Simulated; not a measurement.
This script for vertical spin-state energies of BFH7NSi2, SMILES B[SiH2][SiH](N)F with the Python package of the program (0.2.0) holds a mistake.

The script, `spin_bfh7nsi2.py`:
```python
import dft as az
from ase import Atoms

atoms = Atoms(["B", "Si", "Si", "N", "F", "H", "H", "H", "H", "H", "H", "H"], positions=[
    [-0.9711, 1.1656, 1.4371],
    [-0.8251, 0.9503, -0.4875],
    [0.832, -0.4576, -0.8846],
    [0.5901, -2.0182, -0.0906],
    [2.2913, 0.1763, -0.2548],
    [-0.2986, 0.6662, 2.173],
    [-1.8356, 1.9286, 1.8436],
    [-2.0255, 0.4099, -1.0439],
    [-0.531, 2.2616, -1.0864],
    [1.0188, -0.6557, -2.2962],
    [1.3361, -2.6396, -0.2339],
    [0.4957, -1.8426, 0.9582],
])
mol = az.Crystal.molecule_from_ase(atoms)

calc = mol.calculation()
calc = calc.basis(gaussian="def2-TZVP")
calc = calc.functional("pbe0")
calc = calc.occupations("fermi_dirac", width=0.1)
found = {}
for unpaired in [0, 2]:
    summary = calc.spin("collinear", total=unpaired).run().report
    s = unpaired / 2
    found[unpaired] = summary["free_energy_ev"]
    print(f"2S+1 = {unpaired + 1}: E = {found[unpaired]:.5f} eV, <S^2> = {abs(summary['mean_field']['state']['spin_squared']):.3f} (pure state {s * (s + 1):.2f})")
lowest = min(found, key=found.get)
for unpaired, e in found.items():
    print(f"multiplicity {unpaired + 1}: {(e - found[lowest]):.3f} eV above the lowest")
```

Output of `python spin_bfh7nsi2.py`:
```text
Traceback (most recent call last):
  File "spin_bfh7nsi2.py", line 26, in <module>
    summary = calc.spin("collinear", total=unpaired).run().report
              ~~~~~~~~~~~~~~~~~~~~~~~~~~~~~~~~~~~~~~~~~~^^
  ...
dft.RefusalError: invalid value for `basis.gaussian`: such a run doesn't read scf.occupations; remove what it names
```
(Library frames cut from the traceback.)

Find the fault and give the corrected script.

The fault: in this program a Gaussian-basis run takes no smearing. Mended:

Script `spin_bfh7nsi2.py`:
```python
import dft as az
from ase import Atoms

atoms = Atoms(["B", "Si", "Si", "N", "F", "H", "H", "H", "H", "H", "H", "H"], positions=[
    [-0.9711, 1.1656, 1.4371],
    [-0.8251, 0.9503, -0.4875],
    [0.832, -0.4576, -0.8846],
    [0.5901, -2.0182, -0.0906],
    [2.2913, 0.1763, -0.2548],
    [-0.2986, 0.6662, 2.173],
    [-1.8356, 1.9286, 1.8436],
    [-2.0255, 0.4099, -1.0439],
    [-0.531, 2.2616, -1.0864],
    [1.0188, -0.6557, -2.2962],
    [1.3361, -2.6396, -0.2339],
    [0.4957, -1.8426, 0.9582],
])
mol = az.Crystal.molecule_from_ase(atoms)

calc = mol.calculation()
calc = calc.basis(gaussian="def2-TZVP")
calc = calc.functional("pbe0")
found = {}
for unpaired in [0, 2]:
    summary = calc.spin("collinear", total=unpaired).run().report
    s = unpaired / 2
    found[unpaired] = summary["free_energy_ev"]
    print(f"2S+1 = {unpaired + 1}: E = {found[unpaired]:.5f} eV, <S^2> = {abs(summary['mean_field']['state']['spin_squared']):.3f} (pure state {s * (s + 1):.2f})")
lowest = min(found, key=found.get)
for unpaired, e in found.items():
    print(f"multiplicity {unpaired + 1}: {(e - found[lowest]):.3f} eV above the lowest")
```

The mended script runs so:

Running `python spin_bfh7nsi2.py` prints:
```text
2S+1 = 1: E = -20743.76981 eV, <S^2> = 0.000 (pure state 0.00)
2S+1 = 3: E = -20740.72484 eV, <S^2> = 2.009 (pure state 2.00)
multiplicity 1: 0.000 eV above the lowest
multiplicity 3: 3.045 eV above the lowest
```

What to keep in mind:
- Total energies depend on the basis set; only differences at equal settings carry meaning.
- The geometry is a force-field or estimated start, not a minimum of this method, and the basis set is short of its limit. All parts are taken at fixed geometry, without zero-point energy.
- Finished in 44 s on 1 thread of Arm Neoverse V1, on a shared host, peak memory 0.72 GiB.

(Lines on the test bed's own set-up are left out of the output.)
